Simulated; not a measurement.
# Ca5Ge24 interface cell: levels of theory

The task, for Ca5Ge24 interface cell: compare levels of theory; the runs are relaxing the atoms and single point.

Method: DFT PBE, scalar-relativistic, plane waves, PAW, and further levels as typed in the inputs.

## Step 1: The structure to begin with

The structure is trigonal, space group P-3m1 (No. 164). The conventional cell has a = 4.001 Å, b = 4.001 Å, c = 48.510 Å, α = 90.00°, β = 90.00°, γ = 120.00°. Ge (site symmetry 3m) has 4 Ge at 2.45 Å as nearest neighbours. Ge (site symmetry 3m) has 4 Ge at 2.45 to 2.51 Å as nearest neighbours. Around Ge (site symmetry 3m) lie 3 Ge at 2.51 Å. Only part of the 15 independent sites is listed.

As a file:

```cif
data_structure
_symmetry_space_group_name_H-M 'P-3m1'
_symmetry_Int_Tables_number 164
_cell_length_a 4.0008
_cell_length_b 4.0008
_cell_length_c 48.5099
_cell_angle_alpha 90.000
_cell_angle_beta 90.000
_cell_angle_gamma 120.000
_cell_volume 672.44
loop_
_atom_site_label
_atom_site_type_symbol
_atom_site_symmetry_multiplicity
_atom_site_Wyckoff_symbol
_atom_site_fract_x
_atom_site_fract_y
_atom_site_fract_z
_atom_site_occupancy
Ge1 Ge 2 c 0.00000 0.00000 0.02525 1
Ge2 Ge 2 d 0.33333 0.66667 0.04209 1
Ge3 Ge 2 d 0.33333 0.66667 0.09259 1
Ge4 Ge 2 d 0.66667 0.33333 0.10943 1
Ge5 Ge 2 d 0.66667 0.33333 0.15993 1
Ge6 Ge 2 c 0.00000 0.00000 0.17677 1
Ge7 Ge 2 c 0.00000 0.00000 0.22727 1
Ge8 Ge 2 d 0.33333 0.66667 0.24747 1
Ca1 Ca 2 d 0.66667 0.33333 0.28850 1
Ge9 Ge 2 c 0.00000 0.00000 0.33199 1
Ge10 Ge 2 d 0.66667 0.33333 0.35446 1
Ca2 Ca 2 d 0.33333 0.66667 0.39425 1
Ge11 Ge 2 d 0.66667 0.33333 0.43774 1
Ge12 Ge 2 d 0.33333 0.66667 0.46021 1
Ca3 Ca 1 b 0.00000 0.00000 0.50000 1
```

## Step 2: Relaxing the atoms: Ca5Ge24 interface cell, no spin

The input, input.yaml:

```yaml
crystal:
  lattice:
    - [4.000810168, 0.0, 0.0]
    - [-2.000405084, 3.4648032412, 0.0]
    - [0.0, 0.0, 48.5098728058]
  atoms:
    - { symbol: Ge, position: [0.0, 0.0, 0.0252524458] }
    - { symbol: Ge, position: [0.3333333333, 0.6666666667, 0.0420874097] }
    - { symbol: Ge, position: [0.3333333333, 0.6666666667, 0.0925923013] }
    - { symbol: Ge, position: [0.6666666667, 0.3333333333, 0.1094272651] }
    - { symbol: Ge, position: [0.6666666667, 0.3333333333, 0.1599321567] }
    - { symbol: Ge, position: [0.0, 0.0, 0.1767671206] }
    - { symbol: Ge, position: [0.0, 0.0, 0.2272720122] }
    - { symbol: Ge, position: [0.3333333333, 0.6666666667, 0.2474740853] }
    - { symbol: Ca, position: [0.6666666667, 0.3333333333, 0.2884966625] }
    - { symbol: Ge, position: [0.0, 0.0, 0.3319929629] }
    - { symbol: Ge, position: [0.6666666667, 0.3333333333, 0.3544626157] }
    - { symbol: Ca, position: [0.3333333333, 0.6666666667, 0.3942483313] }
    - { symbol: Ge, position: [0.6666666667, 0.3333333333, 0.4377446317] }
    - { symbol: Ge, position: [0.3333333333, 0.6666666667, 0.4602142845] }
    - { symbol: Ca, position: [0.0, 0.0, 0.5] }
    - { symbol: Ge, position: [0.0, 0.0, 0.9747475542] }
    - { symbol: Ge, position: [0.6666666667, 0.3333333333, 0.9579125903] }
    - { symbol: Ge, position: [0.6666666667, 0.3333333333, 0.9074076987] }
    - { symbol: Ge, position: [0.3333333333, 0.6666666667, 0.8905727349] }
    - { symbol: Ge, position: [0.3333333333, 0.6666666667, 0.8400678433] }
    - { symbol: Ge, position: [0.0, 0.0, 0.8232328794] }
    - { symbol: Ge, position: [0.0, 0.0, 0.7727279878] }
    - { symbol: Ge, position: [0.6666666667, 0.3333333333, 0.7525259147] }
    - { symbol: Ca, position: [0.3333333333, 0.6666666667, 0.7115033375] }
    - { symbol: Ge, position: [0.0, 0.0, 0.6680070371] }
    - { symbol: Ge, position: [0.3333333333, 0.6666666667, 0.6455373843] }
    - { symbol: Ca, position: [0.6666666667, 0.3333333333, 0.6057516687] }
    - { symbol: Ge, position: [0.3333333333, 0.6666666667, 0.5622553683] }
    - { symbol: Ge, position: [0.6666666667, 0.3333333333, 0.5397857155] }
scf:
  occupations: { method: gaussian, width: 0.05 }
output:
  forces: true
  stress: false
  eigenvalues: true
  write_density: true
  write_potential: true
  elf: true
  volumetric_format: npy
hamiltonian:
  xc: pbe
kpoints:
  mp_grid: { grid: [12, 12, 1] }
relax:
  f_tol: 0.02
  adjacent_minimum: "off"
  max_steps: 60
  constraints: [{ sites: [0, 1, 2, 3, 4, 5, 15, 16, 17, 18, 19, 20] }]
```

Launch:

```
> dft run input.yaml --threads 16 --pin off --max-ram 45056MiB --backend cpu --events-out ev --progress --plain --runs-dir out
```

Log:

```text
Warning: RAYON_NUM_THREADS=16 ignored (pool sized by the plan → 16); use --threads N
Engine: dft, aarch64-unknown-linux-gnu
Pseudopotentials: kind: paw
Pseudopotential: Ge, paw, valence charge 14, recommended cutoff 420 eV (normal), Ge.paw
Pseudopotential: Ca, paw, valence charge 10, recommended cutoff 420 eV (normal), Ca.paw
Functional definition: PBE
  parameter kappa = 0.804
  parameter beta = 0.06672455060314922
  exchange = pbe_x(kappa = kappa, mu = beta*pi^2/3)
  correlation = pbe_c(beta = beta)
Crystal: 29 atoms, lattice volume = 672.445 Å³
Basis set: ecut = 420 eV, 13243 PW (Γ), exchange–correlation on 54×54×720 points (8 copies of the dense FFT grid, shifted against one another)
Bands: 232, of which v1, the nominal top of the filled ones, is band 193 counted from 1 (192 counted from 0)
Symmetry: 12 space group operations
Space group: P-3m1 (ITA 164), of the structure as read, at distance tolerance 8.8e-5 Å
k-points: 19 of 144
Non-local potential: Ge, projectors of the file, l = 0: 2, l = 1: 2, l = 2: 3, l = 3: 1
Non-local potential: Ca, projectors of the file, l = 0: 3, l = 1: 2, l = 2: 2
PAW form: soft (Blöchl's): semilocal exchange-correlation on the pseudo side does not see the compensation charge
PAW one-centre angular grid: Ge, 590 points (default); XC on 64 Gauss nodes
PAW one-centre angular grid: Ca, 110 points (default); XC on 64 Gauss nodes
Initial density: superposition of atomic densities (neutral atoms: chi_scale 0, normalization atom), corrected by the library's trained network
Initial wavefunctions: pseudopotential atomic-orbital guess
Functional: x = pbe(κ = 0.804, μ = 0.2195149727645171), c = pbe(β = 0.06672455060314922)
SCF iter   1: F=—  HF=-112170.274171 eV  |F-HF|=—  |Δ(HF+E_count)|=         —  Δρ=2.67e-3  dr2=1.88e0  ethr=1.77e-3  ⟨swp⟩=7.1  Hψ=16969  notcnv=0  defer=183
preconditioner: auto → LDOS  [metal: Δε(μ)=0.018 eV  Ē_g=21.424 eV  σ=0.050 eV  W_gap=0.20  n_scr=200 (ndim 8)  ℏωp=27.8 eV  f_vac=0.029  D(μ)=2.95/eV (n_scr^D=12)  β→1.0]
SCF iter   2: F=—  HF=-112170.269716 eV  |F-HF|=—  |Δ(HF+E_count)|=   4.46e-3  Δρ=2.25e-3  dr2=4.97e-1  ethr=4.86e-4  ⟨swp⟩=2.1  Hψ=5265  notcnv=0  defer=606
SCF iter   3: F=—  HF=-112170.216239 eV  |F-HF|=—  |Δ(HF+E_count)|=   5.35e-2  Δρ=5.86e-4  dr2=3.35e-2  ethr=1.29e-4  ⟨swp⟩=2.6  Hψ=4632  notcnv=0  defer=608
SCF iter   4: F=—  HF=-112170.212988 eV  |F-HF|=—  |Δ(HF+E_count)|=   3.25e-3  Δρ=1.83e-4  dr2=1.76e-3  ethr=8.68e-6  ⟨swp⟩=1.9  Hψ=4685  notcnv=0  defer=589
SCF iter   5: F=—  HF=-112170.212367 eV  |F-HF|=—  |Δ(HF+E_count)|=   6.21e-4  Δρ=8.42e-5  dr2=2.70e-4  ethr=4.57e-7  ⟨swp⟩=2.0  Hψ=4923  notcnv=0  defer=589
SCF iter   6: F=—  HF=-112170.212365 eV  |F-HF|=—  |Δ(HF+E_count)|=   1.57e-6  Δρ=3.79e-5  dr2=5.06e-5  ethr=6.99e-8  ⟨swp⟩=2.0  Hψ=4620  notcnv=0  defer=589
SCF iter   7: F=-112170.212365 eV  HF=-112170.212366 eV  |F-HF|=1.64e-6  |Δ(HF+E_count)|=   1.50e-6  Δρ=1.52e-5  dr2=5.82e-6  ethr=2.59e-9  ⟨swp⟩=17.3  Hψ=44021  notcnv=0
SCF 1 converged in 7 iterations: F = -112170.212365 eV  dr2 = 5.82e-6
relax step   1: F+E_penalty+E_count = -112170.21236484 eV  Δ(F+E_penalty+E_count) = +0.000e0 eV  max|allowed force component| = 3.351e-1 eV/Å  Δτ_max = 0.0000 Å  (7 SCF iters, dr2 threshold 1.00e-5 eV, accepted)
[... 12 lines left out ...]
relax step   2: F+E_penalty+E_count = -112170.23630167 eV  Δ(F+E_penalty+E_count) = -2.394e-2 eV  max|allowed force component| = 6.136e-2 eV/Å  Δτ_max = 0.0980 Å  (7 SCF iters, dr2 threshold 7.02e-6 eV, accepted)
[... 10 lines left out ...]
relax step   3: F+E_penalty+E_count = -112170.23833728 eV  Δ(F+E_penalty+E_count) = -2.036e-3 eV  max|allowed force component| = 4.597e-3 eV/Å  Δτ_max = 0.0268 Å  (8 SCF iters, accepted)
SCF converged after 8 iterations
Free energy (F): -112170.238337 eV
Harris-Foulkes:  -112170.238337 eV  (|F-HF|=6.90e-9)
Internal energy: -112170.234219 eV  (E = F + TS)
E sigma→0 (E₀):  -112170.236278 eV
Entropy (-TS):   -0.004118 eV (-0.142 meV/atom)
Fermi energy:    9.019891 eV
--- Per-component energies (eV) ---
  E_band       = -4167.236845
  E_kinetic    = 4070.165419
  E_local      = -73322.886590  (includes V_loc(G=0)·N_el)
  E_nonlocal   = 10353.669012
  E_hartree    = 32481.248035
  E_xc         = -2505.109745
  E_vxc        = -2413.410031  (∫ρ·V_xc dr)
  E_paw        = -52759.490968  (= ΣΔE_a)
  E_vpaw       = -7817.272920  (= ΣTr[D̂ρ^β])
  E_aug_tail   = 0.007771  (compensation charges beyond the density's cutoff)
  E_ewald      = -30487.837154
  E_smearing   = -0.004118  (= −TS)
  E_closure    = 0.000000  (closes the sum)
  Σ components = -112170.238337   (vs F -112170.238337, Δ=0.00e0)
--- Forces (eV/Å), atoms counted from 1 ---
  atom   1  Ge     0.00000000    -0.00000000     0.02127732
  atom   2  Ge    -0.00000000     0.00000000    -0.02832185
  atom   3  Ge    -0.00000000    -0.00000000     0.03189755
  atom   4  Ge    -0.00000000     0.00000000    -0.03648951
  atom   5  Ge    -0.00000000    -0.00000000     0.10496251
  atom   6  Ge    -0.00000000     0.00000000     0.09976297
  atom   7  Ge     0.00000000     0.00000000     0.00439686
  atom   8  Ge     0.00000000     0.00000000     0.00159232
  atom   9  Ca    -0.00000000    -0.00000000    -0.00025673
  atom  10  Ge    -0.00000000     0.00000000     0.00424581
  atom  11  Ge    -0.00000000    -0.00000000    -0.00263928
  atom  12  Ca     0.00000000     0.00000000    -0.00137784
  atom  13  Ge     0.00000000     0.00000000    -0.00459710
  atom  14  Ge     0.00000000    -0.00000000     0.00434179
  atom  15  Ca     0.00000000     0.00000000     0.00000000
  atom  16  Ge     0.00000000     0.00000000    -0.02127732
  atom  17  Ge     0.00000000    -0.00000000     0.02832185
  atom  18  Ge     0.00000000     0.00000000    -0.03189755
  atom  19  Ge     0.00000000    -0.00000000     0.03648951
  atom  20  Ge    -0.00000000     0.00000000    -0.10496251
  atom  21  Ge     0.00000000    -0.00000000    -0.09976297
  atom  22  Ge    -0.00000000    -0.00000000    -0.00439686
  atom  23  Ge     0.00000000    -0.00000000    -0.00159232
  atom  24  Ca     0.00000000     0.00000000     0.00025673
  atom  25  Ge     0.00000000    -0.00000000    -0.00424581
  atom  26  Ge     0.00000000     0.00000000     0.00263928
  atom  27  Ca     0.00000000    -0.00000000     0.00137784
  atom  28  Ge     0.00000000    -0.00000000     0.00459710
  atom  29  Ge     0.00000000     0.00000000    -0.00434179
  max |Σ_I F_I| component: 3.01e-17 eV/Å
--- Band table (eV; the first three rows and the last of 19) ---
  k-point 0: bands = ["-32.7524", "-32.7524", "-32.6426", "-32.6426", "-32.4407", "-16.1782", "-16.1782", "-16.1595", "-16.1595", "-16.1595", "-16.1595", "-16.1374", "-16.1374", "-16.1374", "-16.1374", "-16.1061", "-16.1061", "-16.1061", "-16.1061", "-16.0995", "-16.0995", "-16.0948", "-16.0948", "-16.0948", "-16.0948", "-16.0780", "-16.0780", "-16.0706", "-16.0706", "-16.0660", "-16.0660", "-16.0622", "-16.0622", "-16.0618", "-16.0595", "-16.0447", "-16.0292", "-16.0292", "-16.0232", "-16.0232", "-16.0012", "-16.0012", "-15.9853", "-15.9853", "-15.9626", "-15.9626", "-15.9021", "-15.9021", "-15.9021", "-15.9021", "-15.8754", "-15.8754", "-15.8753", "-15.8753", "-15.8699", "-15.8699", "-15.8622", "-15.8622", "-15.8622", "-15.8622", "-15.8516", "-15.8516", "-15.8500", "-15.8500", "-15.8340", "-15.8334", "-15.8334", "-15.8302", "-15.8212", "-15.8212", "-15.8153", "-15.8153", "-15.8152", "-15.8084", "-15.8084", "-15.8084", "-15.8084", "-15.7967", "-15.7967", "-15.7850", "-15.7850", "-15.7727", "-15.7727", "-15.7650", "-15.7650", "-15.7150", "-15.7150", "-15.7150", "-15.7150", "-15.6899", "-15.6899", "-15.6888", "-15.6888", "-15.6742", "-15.6742", "-15.6694", "-15.6694", "-15.6694", "-15.6694", "-15.6272", "-15.6272", "-15.6271", "-15.6271", "-15.6181", "-15.6181", "-15.6181", "-15.6181", "-15.6078", "-15.6078", "-15.5807", "-15.5807", "-15.5807", "-15.5807", "-15.5753", "-15.5752", "-15.4789", "-15.4785", "-15.4736", "-15.4736", "-15.4735", "-15.4735", "-15.4373", "-15.4373", "-15.4354", "-15.4354", "-13.7849", "-13.7848", "-13.7488", "-13.7488", "-13.7488", "-13.7488", "-13.7296", "-13.7296", "-13.6226", "-13.6226", "-13.6226", "-13.6226", "-13.5513", "-13.4037", "-13.4037", "-4.0016", "-3.8779", "-3.6476", "-3.3675", "-3.0666", "-2.8425", "-2.8291", "-2.7015", "-2.6661", "-2.5191", "-2.3867", "-2.0830", "1.2675", "1.6845", "2.2735", "2.5296", "2.6416", "3.1860", "3.2819", "3.7715", "4.2755", "5.2947", "6.2438", "6.9121", "7.0137", "7.3502", "7.3502", "7.4277", "7.4277", "7.5814", "7.5814", "7.7521", "7.7521", "7.8629", "7.9076", "7.9076", "7.9999", "7.9999", "8.0307", "8.0827", "8.0827", "8.1092", "8.1092", "8.2245", "8.2245", "8.3830", "8.3830", "8.4247", "8.4247", "8.6370", "8.6370", "8.8735", "8.8879", "8.9359", "9.0230", "9.1558", "9.2987", "9.3669", "9.4816", "9.5916", "9.6108", "9.6513", "9.6616", "9.8801", "10.1801", "10.2868", "10.2868", "10.3649", "10.3649", "10.5584", "10.5584", "10.6328", "10.9940", "10.9940", "11.0143", "11.0143", "11.1761", "11.1761", "11.3414", "11.4584", "11.4584", "11.6257", "11.6257", "11.7048", "11.7320", "11.7320", "11.7936", "11.7936", "11.8618", "11.8618", "11.8892", "12.1688"]
[... 3 lines left out ...]
--- Relaxed structure (3 steps of the walk, 3 accepted, 0 SCFs on fresh bases) ---
  F+E_penalty+E_count = -112170.23833728 eV   max|allowed force component| = 4.597e-3 eV/Å
  atoms:
    - { symbol: Ge, position: [0.0, 0.0, 0.025252445799999995] }
    - { symbol: Ge, position: [0.3333333333333333, 0.6666666666666666, 0.0420874097] }
    - { symbol: Ge, position: [0.3333333333333333, 0.6666666666666666, 0.09259230129999999] }
    - { symbol: Ge, position: [0.6666666666666666, 0.3333333333333333, 0.1094272651] }
    - { symbol: Ge, position: [0.6666666666666666, 0.3333333333333333, 0.15993215669999997] }
    - { symbol: Ge, position: [0.0, 0.0, 0.17676712059999997] }
    - { symbol: Ge, position: [5.857623053224316e-19, 1.4637528214900973e-33, 0.22792472218937793] }
    - { symbol: Ge, position: [0.3333333333333333, 0.6666666666666666, 0.2477940504764481] }
    - { symbol: Ca, position: [0.6666666666666666, 0.3333333333333333, 0.28801821703572483] }
    - { symbol: Ge, position: [-1.2942753934533463e-18, -5.002699516485143e-34, 0.3305507627607335] }
    - { symbol: Ge, position: [0.6666666666666666, 0.3333333333333333, 0.35299527154595334] }
    - { symbol: Ca, position: [0.3333333333333333, 0.6666666666666666, 0.3934378837074369] }
    - { symbol: Ge, position: [0.6666666666666666, 0.3333333333333333, 0.4374566619130224] }
    - { symbol: Ge, position: [0.3333333333333333, 0.6666666666666666, 0.45982040343371733] }
    - { symbol: Ca, position: [-1.53353151474777e-34, -1.7833697350433146e-34, 0.49999999999999994] }
    - { symbol: Ge, position: [0.0, 0.0, 0.9747475541999999] }
    - { symbol: Ge, position: [0.6666666666666666, 0.3333333333333333, 0.9579125902999999] }
    - { symbol: Ge, position: [0.6666666666666666, 0.3333333333333333, 0.9074076987] }
    - { symbol: Ge, position: [0.3333333333333333, 0.6666666666666666, 0.8905727348999999] }
    - { symbol: Ge, position: [0.3333333333333333, 0.6666666666666666, 0.8400678432999998] }
    - { symbol: Ge, position: [0.0, 0.0, 0.8232328793999999] }
    - { symbol: Ge, position: [-5.857623053224314e-19, -1.48228133821782e-33, 0.7720752778106219] }
    - { symbol: Ge, position: [0.6666666666666666, 0.3333333333333333, 0.7522059495235517] }
    - { symbol: Ca, position: [0.3333333333333333, 0.6666666666666666, 0.7119817829642751] }
    - { symbol: Ge, position: [1.2942753934533465e-18, 1.852851672772275e-34, 0.6694492372392664] }
    - { symbol: Ge, position: [0.3333333333333333, 0.6666666666666666, 0.6470047284540464] }
    - { symbol: Ca, position: [0.6666666666666666, 0.3333333333333333, 0.606562116292563] }
    - { symbol: Ge, position: [0.3333333333333333, 0.6666666666666666, 0.5625433380869774] }
    - { symbol: Ge, position: [0.6666666666666666, 0.3333333333333333, 0.5401795965662826] }
```

Wall time 2.1 min (16 threads of Arm Neoverse N1, shared host); peak memory 11 GiB.

Relaxation path:

```
step  E - E(step 1) (eV/cell)  largest force component (eV/Å)
   1                   0.0000                          0.3351
   2                  -0.0239                          0.0614
   3                  -0.0260                          0.0046
```

Step 1 is the start.

Atoms 1, 2, 3, 4, 5, 6, 16, 17, 18, 19, 20, 21, counted from 1, stay fixed.

Density in a lattice plane of the grid's cell (edges 4.00 and 48.51 Å, at 0.333 of the third edge), which holds Ge and Ca.

Values in e/Å³, 12 rows by 6 columns:
```
 0.14  0.07  0.14  0.79  8.52  0.79
 0.27  0.49  0.27  0.07  0.03  0.07
 0.22  0.12  0.22  1.60 45.60  1.59
 0.23  0.38  0.22  0.07  0.06  0.07
 0.10  0.11  0.10  0.11  0.23  0.11
 0.08  0.15  0.08  0.06  0.07  0.06
 0.10  0.06  0.10  0.26  0.42  0.26
 0.23  0.23  0.22  0.30  0.48  0.30
 0.21  0.35  0.22  0.07  0.04  0.07
 0.27  0.20  0.27  1.12 19.59  1.12
 0.14  0.17  0.14  0.14  0.20  0.14
 0.07  0.10  0.07  0.03  0.08  0.03
```
Columns run along the first of these edges and rows up along the second, over one cell in 6 and 12 even steps from the bottom left corner. Atoms in the plane (fractional): Ge at (0.67, 0.11), Ge at (0.67, 0.16), Ca at (0.67, 0.29), Ge at (0.67, 0.35), Ge at (0.67, 0.44), Ge at (0.67, 0.96), Ge at (0.67, 0.91), Ge at (0.67, 0.75), Ca at (0.67, 0.61), Ge at (0.67, 0.54).

ELF in the same plane.

Ten even steps from ' ' (0.02) to '@' (0.85):
```
++::++--  --
##++##==  ==
==**==      
..--..      
**--**--  --
        ..  
**##**..  ..
  ::  @@@@@@
**==**==..==
  ..  ::++::
**==**==::==
  ..  --==--
**--**--..--
  --  ##@@##
******..  ..
..--..      
==..====..==
##++##==  ==
++**++      
..--..      
```
Columns run along the first of these edges and rows up along the second, over one cell in 6 and 20 even steps from the bottom left corner. Atoms in the plane (fractional): Ge at (0.67, 0.11), Ge at (0.67, 0.16), Ca at (0.67, 0.29), Ge at (0.67, 0.35), Ge at (0.67, 0.44), Ge at (0.67, 0.96), Ge at (0.67, 0.91), Ge at (0.67, 0.75), Ca at (0.67, 0.61), Ge at (0.67, 0.54).

Both are smooth fields of the valence electrons: close to the nuclei they are not physical.

Maxima of ELF outside the ion cores: 0.85 beside Ge, off the lines to its neighbours, 1.4 Å from Ge; 0.78 on the Ge–Ge line, 1.2 Å from Ge.

(Continued in part 2 of 2.)
